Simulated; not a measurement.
# AlZnC4N4: one candidate of a structure search, part 2 of 3

Aim: relax a trial structure of AlZnC4N4 and see where it ends.

DFT PBE, scalar-relativistic, plane waves, PAW.

### Step 4. Coarse relaxation

input.yaml

```yaml
crystal:
  lattice:
    - [5.83412447, 0.0, 0.0]
    - [0.0, 5.83412447, 0.0]
    - [0.0, 0.0, 5.83412447]
  atoms:
    - { symbol: Al, position: [0.0, 0.0, 0.0] }
    - { symbol: Zn, position: [0.5, 0.5, 0.5] }
    - { symbol: C, position: [0.18555171, 0.18555171, 0.18555171] }
    - { symbol: C, position: [0.18555171, 0.81444829, 0.81444829] }
    - { symbol: C, position: [0.81444829, 0.18555171, 0.81444829] }
    - { symbol: C, position: [0.81444829, 0.81444829, 0.18555171] }
    - { symbol: "N", position: [0.30133597, 0.30133597, 0.30133597] }
    - { symbol: "N", position: [0.30133597, 0.69866403, 0.69866403] }
    - { symbol: "N", position: [0.69866403, 0.30133597, 0.69866403] }
    - { symbol: "N", position: [0.69866403, 0.69866403, 0.30133597] }
basis:
  ecutwfc: 420
kpoints:
  mp_grid: { grid: [4, 4, 4] }
hamiltonian:
  xc: pbe
scf:
  occupations: { method: gaussian, width: 0.1 }
  lower_state_search: "off"
output:
  forces: true
  stress: true
  eigenvalues: true
relax:
  adjacent_minimum: "off"
  f_tol: 0.04
  max_steps: 70
  cell: { stress_tol: 0.4 }
```

On the command line:

```
$ dft run input.yaml --threads 1 --pin off --max-ram 2560MiB --backend cpu --events-out ev --progress --plain --runs-dir out
```

Log:

```text
Warning: RAYON_NUM_THREADS=1 ignored (pool sized by the plan → 1); use --threads N
Engine: dft, aarch64-unknown-linux-gnu
Pseudopotentials: kind: paw
Pseudopotential: Al, paw, valence charge 3, recommended cutoff 420 eV (normal), Al.paw
Pseudopotential: Zn, paw, valence charge 12, recommended cutoff 420 eV (normal), Zn.paw
Pseudopotential: C, paw, valence charge 4, recommended cutoff 420 eV (normal), C.paw
Pseudopotential: N, paw, valence charge 5, recommended cutoff 420 eV (normal), N.paw
Functional definition: PBE
  parameter kappa = 0.804
  parameter beta = 0.06672455060314922
  exchange = pbe_x(kappa = kappa, mu = beta*pi^2/3)
  correlation = pbe_c(beta = beta)
Crystal: 10 atoms, lattice volume = 198.576 Å³
Basis set: ecut = 420 eV, 3887 PW (Γ), exchange–correlation on 80×80×80 points (8 copies of the dense FFT grid, shifted against one another)
Bands: 36, of which v1, the nominal top of the filled ones, is band 26 counted from 1 (25 counted from 0)
Symmetry: 24 space group operations
Space group: P-43m (ITA 215), of the structure as read, at distance tolerance 5.8e-5 Å
k-points: 10 of 64 (time reversal used)
Non-local potential: Al, projectors of the file, l = 0: 2, l = 1: 2, l = 2: 1
Non-local potential: Zn, projectors of the file, l = 0: 2, l = 1: 2, l = 2: 3, l = 3: 1
Non-local potential: C, projectors of the file, l = 0: 2, l = 1: 2, l = 2: 1
Non-local potential: N, projectors of the file, l = 0: 2, l = 1: 2, l = 2: 1
PAW form: soft (Blöchl's): semilocal exchange-correlation on the pseudo side does not see the compensation charge
PAW one-centre angular grid: Al, 110 points (default); XC on 64 Gauss nodes
PAW one-centre angular grid: Zn, 590 points (default); XC on 64 Gauss nodes
PAW one-centre angular grid: C, 110 points (default); XC on 64 Gauss nodes
PAW one-centre angular grid: N, 110 points (default); XC on 64 Gauss nodes
Initial density: superposition of atomic densities (neutral atoms: chi_scale 0, normalization atom), corrected by the library's trained network
Initial wavefunctions: pseudopotential atomic-orbital guess
Functional: x = pbe(κ = 0.804, μ = 0.2195149727645171), c = pbe(β = 0.06672455060314922)
SCF iter   1: F=—  HF=-6392.938987 eV  |F-HF|=—  |Δ(HF+E_count)|=         —  Δρ=4.19e-3  dr2=8.82e-2  ethr=1.77e-3  ⟨swp⟩=6.8  Hψ=1796  notcnv=0
preconditioner: auto → LDOS  [metal: Δε(μ)=0.078 eV  Ē_g=11.599 eV  σ=0.100 eV  W_gap=0.39  n_scr=32 (ndim 8)  ℏωp=18.8 eV  f_vac=0.257  D(μ)=9.24/eV (n_scr^D=80)  β→1.0]
SCF iter   2: F=—  HF=-6392.941951 eV  |F-HF|=—  |Δ(HF+E_count)|=   2.96e-3  Δρ=2.66e-3  dr2=3.62e-2  ethr=1.73e-4  ⟨swp⟩=2.4  Hψ=648  notcnv=0  defer=14
SCF iter   3: F=—  HF=-6392.942532 eV  |F-HF|=—  |Δ(HF+E_count)|=   5.81e-4  Δρ=3.08e-3  dr2=2.41e-2  ethr=7.10e-5  ⟨swp⟩=2.0  Hψ=531  notcnv=0  defer=14
SCF iter   4: F=—  HF=-6392.936629 eV  |F-HF|=—  |Δ(HF+E_count)|=   5.90e-3  Δρ=1.33e-3  dr2=6.17e-3  ethr=4.72e-5  ⟨swp⟩=2.0  Hψ=592  notcnv=0  defer=14
SCF iter   5: F=—  HF=-6392.935522 eV  |F-HF|=—  |Δ(HF+E_count)|=   1.11e-3  Δρ=5.40e-4  dr2=8.46e-4  ethr=1.21e-5  ⟨swp⟩=2.0  Hψ=539  notcnv=0  defer=14
SCF iter   6: F=—  HF=-6392.935881 eV  |F-HF|=—  |Δ(HF+E_count)|=   3.59e-4  Δρ=2.49e-4  dr2=1.52e-4  ethr=1.66e-6  ⟨swp⟩=2.1  Hψ=526  notcnv=0  defer=14
SCF iter   7: F=—  HF=-6392.935923 eV  |F-HF|=—  |Δ(HF+E_count)|=   4.15e-5  Δρ=8.22e-5  dr2=1.36e-5  ethr=2.97e-7  ⟨swp⟩=2.2  Hψ=600  notcnv=0  defer=14
SCF iter   8: F=—  HF=-6392.935910 eV  |F-HF|=—  |Δ(HF+E_count)|=   1.33e-5  Δρ=3.30e-5  dr2=2.81e-6  ethr=2.68e-8  ⟨swp⟩=2.4  Hψ=596  notcnv=0  defer=14
SCF iter   9: F=—  HF=-6392.935910 eV  |F-HF|=—  |Δ(HF+E_count)|=   1.69e-7  Δρ=1.13e-5  dr2=2.48e-7  ethr=5.50e-9  ⟨swp⟩=2.1  Hψ=559  notcnv=0  defer=14
SCF iter  10: F=-6392.935910 eV  HF=-6392.935910 eV  |F-HF|=5.09e-11  |Δ(HF+E_count)|=   4.27e-9  Δρ=2.83e-6  dr2=1.45e-8  ethr=1.96e-10  ⟨swp⟩=10.3  Hψ=1646  notcnv=0
SCF 1 converged in 10 iterations: F = -6392.935910 eV  dr2 = 1.45e-8
relax step   1: F+E_penalty+E_count = -6392.93590973 eV  Δ(F+E_penalty+E_count) = +0.000e0 eV  max|allowed force component| = 8.540e-1 eV/Å  Δτ_max = 0.0000 Å  P = +2.728 GPa  Ω = 198.576 Å³  (10 SCF iters, dr2 threshold 1.00e-7 eV, accepted)
Crystal: 10 atoms, lattice volume = 201.862 Å³
Basis set: ecut = 420 eV, 3911 PW (Γ), exchange–correlation on 80×80×80 points (8 copies of the dense FFT grid, shifted against one another)
Initial density: handed on by an earlier stage of this run
Initial wavefunctions: those handed on with the density
iter 1 solved again at ethr=5.33e-4 eV; its pass at ethr=3.10e-3 eV (dr2=2.72e-1 eV) is discarded
SCF iter   1: F=—  HF=-6393.256808 eV  |F-HF|=—  |Δ(HF+E_count)|=         —  Δρ=1.25e-2  dr2=2.82e-1  ethr=5.33e-4  ⟨swp⟩=1.0  Hψ=1789  notcnv=0
preconditioner: auto → LDOS  [metal: Δε(μ)=0.074 eV  Ē_g=11.663 eV  σ=0.100 eV  W_gap=0.36  n_scr=32 (ndim 8)  ℏωp=18.7 eV  f_vac=0.270  D(μ)=9.51/eV (n_scr^D=80)  β→1.0]
SCF iter   2: F=—  HF=-6393.203277 eV  |F-HF|=—  |Δ(HF+E_count)|=   5.35e-2  Δρ=3.29e-3  dr2=2.22e-2  ethr=5.33e-4  ⟨swp⟩=2.1  Hψ=721  notcnv=0
SCF iter   3: F=—  HF=-6393.202749 eV  |F-HF|=—  |Δ(HF+E_count)|=   5.28e-4  Δρ=1.78e-3  dr2=1.35e-2  ethr=4.36e-5  ⟨swp⟩=2.0  Hψ=638  notcnv=0
SCF iter   4: F=—  HF=-6393.202826 eV  |F-HF|=—  |Δ(HF+E_count)|=   7.66e-5  Δρ=1.90e-3  dr2=7.98e-3  ethr=2.64e-5  ⟨swp⟩=2.0  Hψ=597  notcnv=0  defer=1
SCF iter   5: F=—  HF=-6393.200263 eV  |F-HF|=—  |Δ(HF+E_count)|=   2.56e-3  Δρ=4.59e-4  dr2=1.02e-3  ethr=1.56e-5  ⟨swp⟩=2.0  Hψ=540  notcnv=0  defer=1
SCF iter   6: F=—  HF=-6393.200327 eV  |F-HF|=—  |Δ(HF+E_count)|=   6.41e-5  Δρ=2.70e-4  dr2=2.10e-4  ethr=2.00e-6  ⟨swp⟩=2.4  Hψ=567  notcnv=0  defer=1
SCF iter   7: F=—  HF=-6393.200417 eV  |F-HF|=—  |Δ(HF+E_count)|=   9.00e-5  Δρ=9.99e-5  dr2=3.10e-5  ethr=4.12e-7  ⟨swp⟩=2.0  Hψ=519  notcnv=0  defer=1
SCF iter   8: F=—  HF=-6393.200420 eV  |F-HF|=—  |Δ(HF+E_count)|=   2.63e-6  Δρ=4.41e-5  dr2=4.16e-6  ethr=6.09e-8  ⟨swp⟩=2.0  Hψ=563  notcnv=0  defer=1
SCF iter   9: F=-6393.200422 eV  HF=-6393.200422 eV  |F-HF|=3.15e-7  |Δ(HF+E_count)|=   2.21e-6  Δρ=1.47e-5  dr2=5.85e-7  ethr=1.96e-9  ⟨swp⟩=9.3  Hψ=1823  notcnv=0
SCF 2 converged in 9 iterations: F = -6393.200422 eV  dr2 = 5.85e-7
relax step   2: F+E_penalty+E_count = -6393.20042171 eV  Δ(F+E_penalty+E_count) = -2.645e-1 eV  max|allowed force component| = 3.987e-1 eV/Å  Δτ_max = 0.0398 Å  P = +0.950 GPa  Ω = 201.862 Å³  energy of the carried Pulay correction = -6.524e-3 eV  (9 SCF iters, dr2 threshold 1.00e-6 eV, accepted)
Crystal: 10 atoms, lattice volume = 203.648 Å³
iter 1 solved again at ethr=2.80e-4 eV; its pass at ethr=3.10e-3 eV (dr2=1.43e-1 eV) is discarded
SCF iter   1: F=—  HF=-6393.290087 eV  |F-HF|=—  |Δ(HF+E_count)|=         —  Δρ=9.31e-3  dr2=1.47e-1  ethr=2.80e-4  ⟨swp⟩=1.0  Hψ=1763  notcnv=0
preconditioner: auto → LDOS  [metal: Δε(μ)=0.073 eV  Ē_g=11.675 eV  σ=0.100 eV  W_gap=0.35  n_scr=32 (ndim 8)  ℏωp=18.6 eV  f_vac=0.269  D(μ)=9.69/eV (n_scr^D=80)  β→1.0]
SCF iter   2: F=—  HF=-6393.262835 eV  |F-HF|=—  |Δ(HF+E_count)|=   2.73e-2  Δρ=2.38e-3  dr2=1.11e-2  ethr=2.80e-4  ⟨swp⟩=2.1  Hψ=721  notcnv=0
SCF iter   3: F=—  HF=-6393.262473 eV  |F-HF|=—  |Δ(HF+E_count)|=   3.62e-4  Δρ=1.23e-3  dr2=6.77e-3  ethr=2.17e-5  ⟨swp⟩=2.1  Hψ=574  notcnv=0
SCF iter   4: F=—  HF=-6393.262510 eV  |F-HF|=—  |Δ(HF+E_count)|=   3.76e-5  Δρ=1.31e-3  dr2=3.79e-3  ethr=1.33e-5  ⟨swp⟩=2.0  Hψ=549  notcnv=0
SCF iter   5: F=—  HF=-6393.261307 eV  |F-HF|=—  |Δ(HF+E_count)|=   1.20e-3  Δρ=3.36e-4  dr2=5.62e-4  ethr=7.43e-6  ⟨swp⟩=2.0  Hψ=603  notcnv=0  defer=1
SCF iter   6: F=—  HF=-6393.261482 eV  |F-HF|=—  |Δ(HF+E_count)|=   1.75e-4  Δρ=2.00e-4  dr2=1.14e-4  ethr=1.10e-6  ⟨swp⟩=2.5  Hψ=566  notcnv=0  defer=1
SCF iter   7: F=—  HF=-6393.261520 eV  |F-HF|=—  |Δ(HF+E_count)|=   3.76e-5  Δρ=6.91e-5  dr2=1.43e-5  ethr=2.23e-7  ⟨swp⟩=2.0  Hψ=518  notcnv=0  defer=1
SCF iter   8: F=—  HF=-6393.261521 eV  |F-HF|=—  |Δ(HF+E_count)|=   1.44e-6  Δρ=3.14e-5  dr2=2.00e-6  ethr=2.81e-8  ⟨swp⟩=2.1  Hψ=557  notcnv=0  defer=1
SCF iter   9: F=-6393.261522 eV  HF=-6393.261522 eV  |F-HF|=1.78e-7  |Δ(HF+E_count)|=   1.02e-6  Δρ=1.08e-5  dr2=3.13e-7  ethr=1.96e-9  ⟨swp⟩=8.2  Hψ=1667  notcnv=0
SCF 3 converged in 9 iterations: F = -6393.261522 eV  dr2 = 3.13e-7
relax step   3: F+E_penalty+E_count = -6393.26152197 eV  Δ(F+E_penalty+E_count) = -6.110e-2 eV  max|allowed force component| = 5.406e-2 eV/Å  Δτ_max = 0.0302 Å  P = +0.191 GPa  Ω = 203.648 Å³  energy of the carried Pulay correction = -1.003e-2 eV  (9 SCF iters, dr2 threshold 1.00e-6 eV, accepted)
Crystal: 10 atoms, lattice volume = 204.249 Å³
iter 1 solved again at ethr=4.15e-6 eV; its pass at ethr=3.10e-3 eV (dr2=2.12e-3 eV) is discarded
SCF iter   1: F=—  HF=-6393.261589 eV  |F-HF|=—  |Δ(HF+E_count)|=         —  Δρ=9.24e-4  dr2=1.72e-3  ethr=4.15e-6  ⟨swp⟩=2.1  Hψ=1613  notcnv=0
preconditioner: auto → LDOS  [metal: Δε(μ)=0.074 eV  Ē_g=11.652 eV  σ=0.100 eV  W_gap=0.35  n_scr=32 (ndim 8)  ℏωp=18.6 eV  f_vac=0.269  D(μ)=9.66/eV (n_scr^D=80)  β→1.0]
SCF iter   2: F=—  HF=-6393.261217 eV  |F-HF|=—  |Δ(HF+E_count)|=   3.73e-4  Δρ=2.54e-4  dr2=1.45e-4  ethr=3.37e-6  ⟨swp⟩=2.6  Hψ=642  notcnv=0
SCF iter   3: F=—  HF=-6393.261380 eV  |F-HF|=—  |Δ(HF+E_count)|=   1.63e-4  Δρ=1.49e-4  dr2=8.64e-5  ethr=2.85e-7  ⟨swp⟩=2.0  Hψ=578  notcnv=0
SCF iter   4: F=—  HF=-6393.261379 eV  |F-HF|=—  |Δ(HF+E_count)|=   5.14e-7  Δρ=1.53e-4  dr2=5.55e-5  ethr=1.70e-7  ⟨swp⟩=2.0  Hψ=553  notcnv=0
SCF iter   5: F=—  HF=-6393.261363 eV  |F-HF|=—  |Δ(HF+E_count)|=   1.58e-5  Δρ=3.72e-5  dr2=8.35e-6  ethr=1.09e-7  ⟨swp⟩=2.0  Hψ=555  notcnv=0
SCF iter   6: F=—  HF=-6393.261363 eV  |F-HF|=—  |Δ(HF+E_count)|=   8.04e-8  Δρ=2.22e-5  dr2=1.75e-6  ethr=1.64e-8  ⟨swp⟩=1.5  Hψ=393  notcnv=0
SCF iter   7: F=—  HF=-6393.261364 eV  |F-HF|=—  |Δ(HF+E_count)|=   4.05e-7  Δρ=8.37e-6  dr2=2.18e-7  ethr=3.43e-9  ⟨swp⟩=2.1  Hψ=569  notcnv=0
SCF iter   8: F=-6393.261364 eV  HF=-6393.261364 eV  |F-HF|=5.10e-9  |Δ(HF+E_count)|=   4.80e-8  Δρ=4.20e-6  dr2=4.21e-8  ethr=3.58e-10  ⟨swp⟩=5.4  Hψ=1381  notcnv=0
SCF 4 converged in 8 iterations: F = -6393.261364 eV  dr2 = 4.21e-8
relax step   4: F+E_penalty+E_count = -6393.26136384 eV  Δ(F+E_penalty+E_count) = +1.581e-4 eV  max|allowed force component| = 4.115e-3 eV/Å  Δτ_max = 0.0032 Å  P = +0.029 GPa  Ω = 204.249 Å³  energy of the carried Pulay correction = -1.120e-2 eV  (8 SCF iters, dr2 threshold 1.83e-7 eV, accepted)
Initial wavefunctions: pseudopotential atomic-orbital guess (no wavefunctions were taken with the density)
iter 1 solved again at ethr=1.65e-7 eV; its pass at ethr=3.10e-3 eV (dr2=8.44e-5 eV) is discarded
SCF iter   1: F=—  HF=-6393.271787 eV  |F-HF|=—  |Δ(HF+E_count)|=         —  Δρ=1.97e-4  dr2=7.58e-6  ethr=1.65e-7  ⟨swp⟩=3.1  Hψ=2716  notcnv=0
preconditioner: auto → LDOS  [metal: Δε(μ)=0.073 eV  Ē_g=11.651 eV  σ=0.100 eV  W_gap=0.35  n_scr=32 (ndim 8)  ℏωp=18.6 eV  f_vac=0.269  D(μ)=9.66/eV (n_scr^D=80)  β→1.0]
SCF iter   2: F=—  HF=-6393.274841 eV  |F-HF|=—  |Δ(HF+E_count)|=   3.05e-3  Δρ=4.72e-5  dr2=2.96e-6  ethr=1.49e-8  ⟨swp⟩=2.0  Hψ=628  notcnv=0
SCF iter   3: F=—  HF=-6393.274841 eV  |F-HF|=—  |Δ(HF+E_count)|=   4.94e-7  Δρ=3.19e-5  dr2=1.06e-6  ethr=5.80e-9  ⟨swp⟩=2.0  Hψ=572  notcnv=0
SCF iter   4: F=—  HF=-6393.274841 eV  |F-HF|=—  |Δ(HF+E_count)|=   7.63e-7  Δρ=5.54e-6  dr2=5.62e-8  ethr=2.08e-9  ⟨swp⟩=2.0  Hψ=554  notcnv=0
SCF iter   5: F=—  HF=-6393.274842 eV  |F-HF|=—  |Δ(HF+E_count)|=   9.70e-8  Δρ=2.44e-6  dr2=1.95e-8  ethr=1.10e-10  ⟨swp⟩=2.7  Hψ=615  notcnv=0
SCF iter   6: F=-6393.274842 eV  HF=-6393.274842 eV  |F-HF|=1.21e-9  |Δ(HF+E_count)|=   1.78e-8  Δρ=1.07e-6  dr2=5.62e-9  ethr=1.25e-11  ⟨swp⟩=4.1  Hψ=1609  notcnv=0
SCF 5 converged in 6 iterations: F = -6393.274842 eV  dr2 = 5.62e-9
relax step   5: F+E_penalty+E_count = -6393.27484158 eV  Δ(F+E_penalty+E_count) = -1.348e-2 eV  max|allowed force component| = 4.675e-3 eV/Å  Δτ_max = 0.0000 Å  P = +0.123 GPa  Ω = 204.249 Å³  stress off target by 1.23e-1 GPa  SCF on the basis re-selected at this cell (its energy is not comparable with the rows above)  (6 SCF iters)
basis re-selected at this cell: Δ(F+E_penalty+E_count) = -1.348e-2 eV, ΔP = +0.094 GPa vs the last step (what re-selecting the basis moved, of the pressure what is left beyond the Pulay correction that the steps carried, after the strain that the cell walked since its last selection, with what the two solves' SCF thresholds leave and, on support functions, any second-order correction that the steps lacked; it is no measure of the basis error at this ecutwfc). This SCF's stress stands 1.23e-1 GPa from its target on what of the cell is left free (relax.cell.stress_tol is 4.00e-1 GPa) and its largest allowed force component is 4.68e-3 eV/Å (relax.f_tol is 4.00e-2 eV/Å): within both
SCF converged after 6 iterations
Free energy (F): -6393.274842 eV
Harris-Foulkes:  -6393.274842 eV  (|F-HF|=1.21e-9)
Internal energy: -6393.226557 eV  (E = F + TS)
E sigma→0 (E₀):  -6393.250699 eV
Entropy (-TS):   -0.048285 eV (-4.828 meV/atom)
Fermi energy:    3.167952 eV
--- Per-component energies (eV) ---
  E_band       = -335.266883
  E_kinetic    = 1011.028207
  E_local      = -5084.678196  (includes V_loc(G=0)·N_el)
  E_nonlocal   = 928.537856
  E_hartree    = 1960.434582
  E_xc         = -594.591207
  E_vxc        = -603.494594  (∫ρ·V_xc dr)
  E_paw        = -3204.047531  (= ΣΔE_a)
  E_vpaw       = -507.526431  (= ΣTr[D̂ρ^β])
  E_aug_tail   = 0.000074  (compensation charges beyond the density's cutoff)
  E_ewald      = -1409.910341
  E_smearing   = -0.048285  (= −TS)
  E_closure    = 0.000000  (closes the sum)
  Σ components = -6393.274842   (vs F -6393.274842, Δ=0.00e0)
--- Forces (eV/Å), atoms counted from 1 ---
  atom   1  Al    -0.00000000    -0.00000000    -0.00000000
  atom   2  Zn     0.00000000    -0.00000000    -0.00000000
  atom   3  C      0.00467549     0.00467549     0.00467549
  atom   4  C      0.00467549    -0.00467549    -0.00467549
  atom   5  C     -0.00467549     0.00467549    -0.00467549
  atom   6  C     -0.00467549    -0.00467549     0.00467549
  atom   7  N     -0.00272054    -0.00272054    -0.00272054
  atom   8  N     -0.00272054     0.00272054     0.00272054
  atom   9  N      0.00272054    -0.00272054     0.00272054
  atom  10  N      0.00272054     0.00272054    -0.00272054
  max |Σ_I F_I| component: 3.90e-17 eV/Å
--- Stress (GPa, compression-positive) ---
        0.123499       0.000000      -0.000000
        0.000000       0.123499       0.000000
       -0.000000      -0.000000       0.123499
  P = ⅓ Tr σ = 0.1235 GPa (1.235 kbar)
--- Band table (eV; the first three rows and the last of 10) ---
  k-point 0: bands = ["-17.2993", "-17.1519", "-17.1519", "-17.1519", "-8.6666", "-7.3977", "-7.3977", "-7.3977", "-6.7875", "-5.6636", "-5.6636", "-5.1992", "-5.1992", "-5.1992", "-3.5532", "-3.5532", "-3.5532", "-3.4925", "-3.4925", "-3.1216", "-3.1216", "-3.1216", "-2.9459", "-2.9459", "-2.9459", "3.0486", "3.0486", "3.0486", "3.8236", "3.8236", "5.2001", "5.7397", "5.7397", "5.7397", "7.2742", "8.8537"]
  k-point 1: bands = ["-17.2821", "-17.1697", "-17.1518", "-17.1518", "-8.5553", "-7.6891", "-7.3986", "-7.3986", "-6.6614", "-5.6570", "-5.6568", "-5.1751", "-5.1751", "-5.0141", "-3.9488", "-3.7284", "-3.7284", "-3.4758", "-3.2303", "-3.1571", "-3.1363", "-3.1363", "-2.9705", "-2.7636", "-2.7636", "3.1470", "3.1470", "3.1675", "3.7721", "3.9420", "5.4621", "5.4621", "5.5507", "5.5737", "7.3142", "8.0629"]
  k-point 2: bands = ["-17.2558", "-17.1965", "-17.1516", "-17.1516", "-8.3487", "-8.0200", "-7.3995", "-7.3995", "-6.5903", "-5.6504", "-5.6498", "-5.1490", "-5.1490", "-4.7289", "-4.2814", "-3.8589", "-3.8589", "-3.4547", "-3.1971", "-3.1475", "-3.1475", "-3.1307", "-2.9971", "-2.6309", "-2.6309", "3.2651", "3.2651", "3.3499", "3.6584", "4.0854", "5.1871", "5.1871", "5.3864", "6.4211", "6.5416", "7.8246"]
  k-point 9: bands = ["-17.2456", "-17.1685", "-17.1685", "-17.1685", "-8.7171", "-7.3969", "-7.3969", "-7.3969", "-6.6748", "-5.6236", "-5.6236", "-5.3236", "-5.3236", "-5.3236", "-3.7277", "-3.7277", "-3.7277", "-3.1718", "-3.1718", "-3.1718", "-3.0376", "-3.0376", "-2.9890", "-2.9890", "-2.9890", "3.4989", "3.4989", "3.4989", "3.9091", "3.9091", "5.6415", "5.6415", "5.6415", "6.5482", "7.4024", "7.4024"]
--- Relaxed structure (4 steps of the walk, 4 accepted, 1 SCFs on fresh bases) ---
  F+E_penalty+E_count = -6393.27484158 eV   max|allowed force component| = 4.675e-3 eV/Å   (the final SCF, on the basis selected at the relaxed cell)
  cell:  # Å, volume = 204.2489 Å³
    - [5.889158196492895, -8.345696425678021e-34, 3.145685575832485e-33]
    - [3.209883240645393e-34, 5.889158196492895, 5.858036914177841e-34]
    - [3.0172902462066694e-33, 3.6111186457260677e-34, 5.889158196492895]
  atoms:
    - { symbol: Al, position: [-1.5610394148615483e-19, -1.895547860903304e-19, -9.663577330095295e-20] }
    - { symbol: Zn, position: [0.5, 0.5, 0.5] }
    - { symbol: C, position: [0.1927943274482055, 0.1927943274482055, 0.1927943274482055] }
    - { symbol: C, position: [0.1927943274482055, 0.8072056725517945, 0.8072056725517945] }
    - { symbol: C, position: [0.8072056725517945, 0.1927943274482055, 0.8072056725517945] }
    - { symbol: C, position: [0.8072056725517945, 0.8072056725517945, 0.1927943274482055] }
    - { symbol: N, position: [0.30763725852310236, 0.30763725852310236, 0.30763725852310236] }
    - { symbol: N, position: [0.30763725852310236, 0.6923627414768977, 0.6923627414768977] }
    - { symbol: N, position: [0.6923627414768977, 0.30763725852310236, 0.6923627414768977] }
    - { symbol: N, position: [0.6923627414768977, 0.6923627414768977, 0.30763725852310236] }
```

Run time: 33 s. Hardware: 1 thread of Arm Neoverse V2, shared host; peak memory 0.4 GiB.

The steps of the relaxation:

| step | E - E(step 1) (eV/cell) | largest force component (eV/Å) | pressure (GPa) | volume (Å³) |
| --- | --- | --- | --- | --- |
| 1 | 0.0000 | 0.8540 | 2.73 | 198.58 |
| 2 | -0.2645 | 0.3987 | 0.95 | 201.86 |
| 3 | -0.3256 | 0.0541 | 0.19 | 203.65 |
| 4 | -0.3255 | 0.0041 | 0.03 | 204.25 |
| 5 | -0.3389 | 0.0047 | 0.12 | 204.25 |

Step 1 is the start. Step 5 repeats the geometry before it on a plane-wave basis chosen anew for that cell, so its energy need not be comparable with the rows above.

|  | before | after | change |
| --- | --- | --- | --- |
| a (Å) | 5.834 | 5.889 | +0.9 % |
| b (Å) | 5.834 | 5.889 | +0.9 % |
| c (Å) | 5.834 | 5.889 | +0.9 % |
| volume (Å³/atom) | 19.86 | 20.42 | +2.9 % |
| shortest distance (Å) | 1.170 | 1.171 | +0.1 % |
| space group (0.01 Å) | P-43m | P-43m | same |

The run keeps the 24 symmetry operations of the start, so it could not have lowered the symmetry.

[end of part 2 of 3]
